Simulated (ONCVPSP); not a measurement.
# Hydrogen: generating and testing an ONCV potential

Aim: build the potential from the settings below, then test how well it stands in for the atom: other configurations, scattering, ghost states and the plane-wave cutoff that it needs.

The numbers are computed with ONCVPSP 4.0.1.1 (patched build) (LDA (Perdew-Wang 92), scalar-relativistic, spin-unpolarised reference atom).

## Step 1: Starting point

The settings as typed:

```
element                 : hydrogen (H, Z = 1)
type                    : optimised norm-conserving Vanderbilt (ONCV)
frozen core             : none
valence charge          : 1
reference configuration : 1s1
partial waves           : 1s: rc 1.05 bohr, ncon 4, nbas 7, qcut 6.3 1/bohr, 3 projectors, debl 3.1 Ha; p scattering state at 0.22 Ha: rc 1.00 bohr, ncon 3, nbas 7, qcut 6.9 1/bohr, 3 projectors, debl 2.3 Ha
local potential         : polynomial inside 0.85 bohr (lpopt 5, dvloc0 0 Ha)
core correction         : not asked for
```

The outer shells as boxes (Hund's rule for the drawing; the calculation is spin-unpolarised):

```
1s [↑ ]
```

An earlier all-electron run gives the scale for the radii.

All-electron outer shells of the reference configuration (LDA (PZ), scalar-relativistic, ld1.x):

```json
{"shell": "1s", "level (eV)": "-6.36", "outermost node (bohr)": "–", "outermost maximum (bohr)": "1.05"}
```

## Step 2: The generation run

Input file H.dat:

```
# ATOM AND REFERENCE CONFIGURATION
# atsym  z   nc   nv     iexc    psfile
  H 1.00    0    1  -001012      upf
#
#   n    l    f
    1    0    1.00
#
# PSEUDOPOTENTIAL AND OPTIMIZATION
# lmax
    1
#
#   l,   rc,      ep,       ncon, nbas, qcut
    0    1.05    0.00    4    7    6.30
    1    1.00    0.22    3    7    6.90
#
# LOCAL POTENTIAL
# lloc, lpopt,  rc(5),   dvloc0
    4    5    0.85    0.00
#
# VANDERBILT-KLEINMAN-BYLANDER PROJECTORs
# l, nproj, debl
    0    3    3.10
    1    3    2.30
#
# MODEL CORE CHARGE
# icmod, fcfact, rcfact
    0    0.00    0.00
#
# LOG DERIVATIVE ANALYSIS
# epsh1, epsh2, depsh
   -2.00    5.00    0.02
#
# OUTPUT GRID
# rlmax, drl
    6.00    0.01
#
# TEST CONFIGURATIONS
# ncnf
    1
# nvcnf
#   n    l    f
    1
    1    0    0.50
#
```

Run with:

```sh
$ oncvpsp.x < H.dat > H.out
```

Output in H.out (without the consistency checks and plot data):

```text
ONCVPSP  (Optimized Norm-Conservinng Vanderbilt PSeudopotential)
scalar-relativistic version 4.0.1.1, modified

#   n    l    f        energy (Ha)
    1    0    1.00    -2.3345876E-01

Reference configufation results
  iterations    20
  all-electron total energy (Ha)   -4.45672080D-01

Begin loop to  construct optimized pseudo wave functions
and semi-local pseudopoentials for all angular momenta

   Wellstate for l =  0  n =  3
     eigenvalue =   2.8665
     asymptotic potential =   3.3665
     half-point radius =  2.7260

   Wellstate for l =  0  n =  4
     eigenvalue =   5.9665
     asymptotic potential =   6.4665
     half-point radius =  2.5493

Calculating optimized projector #   1

 for l=   0

    Fraction of norm inside rc  0.305879
    Optimizing pswf for qcut=   6.29 a_B^-1,  ecut=  19.79 Ha
    Residual kinetic energy error=  3.39D-04 Ha

    Energy error per electron        Cutoff
         Ha          eV             Ha
         0.01000     0.27211        8.02
         0.00100     0.02721       15.93
         0.00010     0.00272       42.41
         0.00001     0.00027      101.35

Calculating optimized projector #   2

 for l=   0

    Fraction of norm inside rc  0.093945
    Optimizing pswf for qcut=   6.29 a_B^-1,  ecut=  19.79 Ha
    Residual kinetic energy error=  1.29D-03 Ha

    Energy error per electron        Cutoff
         Ha          eV             Ha
         0.01000     0.27211       11.46
         0.00100     0.02721       20.65
         0.00010     0.00272       40.27
         0.00001     0.00027      101.57

Calculating optimized projector #   3

 for l=   0

    Fraction of norm inside rc  0.070184
    Optimizing pswf for qcut=   6.29 a_B^-1,  ecut=  19.79 Ha
    Residual kinetic energy error=  3.54D-03 Ha

    Energy error per electron        Cutoff
         Ha          eV             Ha
         0.01000     0.27211       14.44
         0.00100     0.02721       25.77
         0.00010     0.00272       35.43
         0.00001     0.00027      107.31

   Wellstate for l =  1  n =  2
     eigenvalue =   0.2200
     asymptotic potential =   0.7200
     half-point radius =  5.3332

   Wellstate for l =  1  n =  3
     eigenvalue =   2.5200
     asymptotic potential =   3.0200
     half-point radius =  2.4979

   Wellstate for l =  1  n =  4
     eigenvalue =   4.8200
     asymptotic potential =   5.3200
     half-point radius =  2.5523

Calculating optimized projector #   1

 for l=   1

    Fraction of norm inside rc  0.011763
    Optimizing pswf for qcut=   6.89 a_B^-1,  ecut=  23.75 Ha
    Residual kinetic energy error=  1.07D-06 Ha

    Energy error per electron        Cutoff
         Ha          eV             Ha
         0.01000     0.27211        1.20
         0.00100     0.02721        3.21
         0.00010     0.00272        8.13
         0.00001     0.00027       15.68

Calculating optimized projector #   2

 for l=   1

    Fraction of norm inside rc  0.113588
    Optimizing pswf for qcut=   6.89 a_B^-1,  ecut=  23.75 Ha
    Residual kinetic energy error=  4.17D-05 Ha

    Energy error per electron        Cutoff
         Ha          eV             Ha
         0.01000     0.27211        6.46
         0.00100     0.02721       10.73
         0.00010     0.00272       21.15
         0.00001     0.00027       28.19

Calculating optimized projector #   3

 for l=   1

    Fraction of norm inside rc  0.101151
    Optimizing pswf for qcut=   6.89 a_B^-1,  ecut=  23.75 Ha
    Residual kinetic energy error=  2.09D-04 Ha

    Energy error per electron        Cutoff
         Ha          eV             Ha
         0.01000     0.27211        9.70
         0.00100     0.02721       13.82
         0.00010     0.00272       26.11
         0.00001     0.00027       33.51

Construct Vanderbilt / Kleinmman-Bylander projectors

B matrix Hermiticity error, ll=   0
   1   2   -6.0541E-05
   1   3    7.2132E-05
   2   3    6.3616E-05

  Orthonormal projector coefficients -3.8980E+01 -1.6689E+00 -7.6219E-01

B matrix Hermiticity error, ll=   1
   1   2    9.1450E-06
   1   3   -2.5801E-05
   2   3    5.6556E-05

  Orthonormal projector coefficients -1.6842E+02 -7.1563E-01 -2.2717E-01

Pseudoatom total energy   -0.445443

Diagnostic tests using Vanderbilt-Kleinman-Bylander pseudopotentials
  1 or more projectors used as specified by nproj input data

   l    rcore       rmatch      e in        delta e   norm test  slope test

   0   1.0519859   1.0839265  -0.2334588  -0.0000087   1.0000016   0.9992256
   0   1.0519859   1.0839265   2.8665412  -0.0000046   1.0001091   1.0001091
   0   1.0519859   1.0839265   5.9665412  -0.0000637   1.0002532   1.0002532

   1   1.0028271   1.0332751   0.2200000   0.0011174   1.0000092   1.0000092
   1   1.0028271   1.0332751   2.5200000   0.0011262   1.0001101   1.0001101
   1   1.0028271   1.0332751   4.8200000   0.0008937   1.0002358   1.0002358

 Testing for bound ghosts
   n   l    E NL Schr. Eq   E Basis Diag.   E Cutoff

   1   0       -0.233467       -0.154805    235.49

       1                      -29.362766    297.46  WARNING - GHOST(-)

 Testing for highly-localized positive-energy ghosts
       l    <radius>/rc     E Basis Diag.   E Cutoff

Test configuration 0

   n   l     f        eae           eps        diff
   1   0  1.0000   -0.23345876   -0.23346748   -8.71D-06

    Total energies and differences
      AE_ref= -4.45672080D-01  AE_tst= -4.45672080D-01  dif=  0.00D+00
      PS_ref= -4.45442501D-01  PS_tst= -4.45442501D-01  dif=  5.55D-17
      PSP excitation error= -5.55D-17

Test configuration 1

   n   l     f        eae           eps        diff
   1   0  0.5000   -0.45310618   -0.45290122    2.05D-04

    Total energies and differences
      AE_ref= -4.45672080D-01  AE_tst= -2.75090234D-01  dif=  1.71D-01
      PS_ref= -4.45442501D-01  PS_tst= -2.74897427D-01  dif=  1.71D-01
      PSP excitation error=  3.68D-05
```

Run time: 3.3 s. Hardware: 1 thread of Neoverse-N1, shared host.

All-electron and pseudo partial waves u(r) = r·R(r), from the program's wave files:

```csv
r (bohr),1s AE,1s PS
0.053,0.0931,0.0763
0.105,0.1750,0.1496
0.158,0.2498,0.2215
0.210,0.3152,0.2884
0.262,0.3733,0.3512
0.315,0.4257,0.4103
0.368,0.4718,0.4640
0.420,0.5114,0.5108
0.473,0.5465,0.5520
0.525,0.5762,0.5858
0.578,0.6023,0.6138
0.630,0.6239,0.6352
0.683,0.6423,0.6519
0.735,0.6571,0.6642
0.788,0.6693,0.6737
0.840,0.6786,0.6809
0.893,0.6856,0.6865
0.945,0.6904,0.6906
0.998,0.6932,0.6932
1.050,0.6942,0.6942
1.102,0.6937,0.6937
1.155,0.6916,0.6916
1.208,0.6883,0.6883
1.260,0.6838,0.6838
1.313,0.6783,0.6783
1.365,0.6719,0.6719
```

## Step 3: The configuration tests of the same run

Energies count from the reference configuration 1s1; the error is all-electron less pseudo.

| valence configuration | charge | ΔE all-electron (eV) | error AE − PS (meV) |
| --- | --- | --- | --- |
| 1s0.5 | +0.5 | 4.642 | +1.0 |

## Step 4: Scattering by logarithmic derivatives

Taken from the files of the generation run. The phase is arctan(r·R′/R) of the radial function R, unwrapped, with energies in Ha. A pole is an energy at which the radial function vanishes at the test radius. The pseudo phase is shifted by a multiple of π to meet the all-electron one at the reference energy. Levels narrower than the energy grid can be missing from the poles. The last column is the largest difference on the grid between −0.5 and +0.5 Ha.

```tsv
channel	radius (bohr)	reference (Ha)	poles AE	poles PS	window around the reference with phases within 0.05 rad (Ha)	largest difference near zero (rad)
s	1.06	-0.23	2.25	2.25	the whole range	0.000
p	1.01	0.22	none	none	the whole range	0.001
```

Phases (rad) along the scan:

```csv
E (Ha),p AE,p PS,s AE,s PS
-1.98,0.956,0.957,0.550,0.550
-1.62,0.908,0.908,0.348,0.348
-1.26,0.849,0.850,0.082,0.082
-0.90,0.779,0.779,-0.236,-0.236
-0.54,0.694,0.694,-0.556,-0.556
-0.18,0.589,0.589,-0.825,-0.825
0.18,0.459,0.460,-1.030,-1.030
0.54,0.303,0.303,-1.183,-1.183
0.90,0.118,0.119,-1.299,-1.299
1.26,-0.087,-0.087,-1.390,-1.390
1.62,-0.299,-0.299,-1.464,-1.464
1.98,-0.500,-0.499,-1.528,-1.528
2.34,-0.677,-0.677,-1.585,-1.585
2.70,-0.826,-0.826,-1.639,-1.639
3.06,-0.949,-0.948,-1.692,-1.692
3.42,-1.049,-1.048,-1.747,-1.747
3.78,-1.131,-1.131,-1.806,-1.806
4.14,-1.199,-1.199,-1.873,-1.873
4.50,-1.256,-1.256,-1.954,-1.954
4.86,-1.304,-1.304,-2.056,-2.056
```

## Step 5: Plane-wave cutoff and ghosts

Read off the output, the cutoffs (Ha) at which the residual kinetic energy of the hardest occupied pseudo-wave falls to 1 and 0.1 mHa per electron: 16 Ha and 42 Ha.

The program's own ghost test: GHOST(-) flagged for p at -799.0 eV; no localised positive-energy state flagged.

Cutoff (Ha) at which the first wave of each channel reaches a given error (Ha per electron):

```csv
error,s,p
1.0e-02,8.0,1.2
3.2e-03,11.9,1.9
1.0e-03,15.9,3.2
3.2e-04,20.1,5.3
1.0e-04,42.4,8.1
3.2e-05,87.4,11.7
1.0e-05,101.3,15.7
```

## Step 6: Summary of results

```
                                                quantity                value
  cutoffs for 1 and 0.1 mHa per electron, occupied waves      16 Ha and 42 Ha
                                            bound ghosts      p at -799.00 eV
                                          GHOST(+) flags   none at low energy
                            largest test error (AE − PS)  +1.0 meV, for 1s0.5
largest phase difference near zero energy, channels read            0.001 rad
```

In words: A bound ghost (p) makes it unfit for use: electrons can fall into a state that the atom doesn't have. By total energies transferability is very good: the largest error is 1.0 meV on 4.6 eV, for 1s0.5. Atomic tests can pass in spite of a ghost, since they solve only for the levels asked. The potential is soft on the atom at that tolerance: the looser tolerance needs 16 Ha. The tighter tolerance needs 42 Ha, and converged work needs a cutoff nearer that. Near zero energy the phases of the channels with partial waves agree within 0.001 rad.
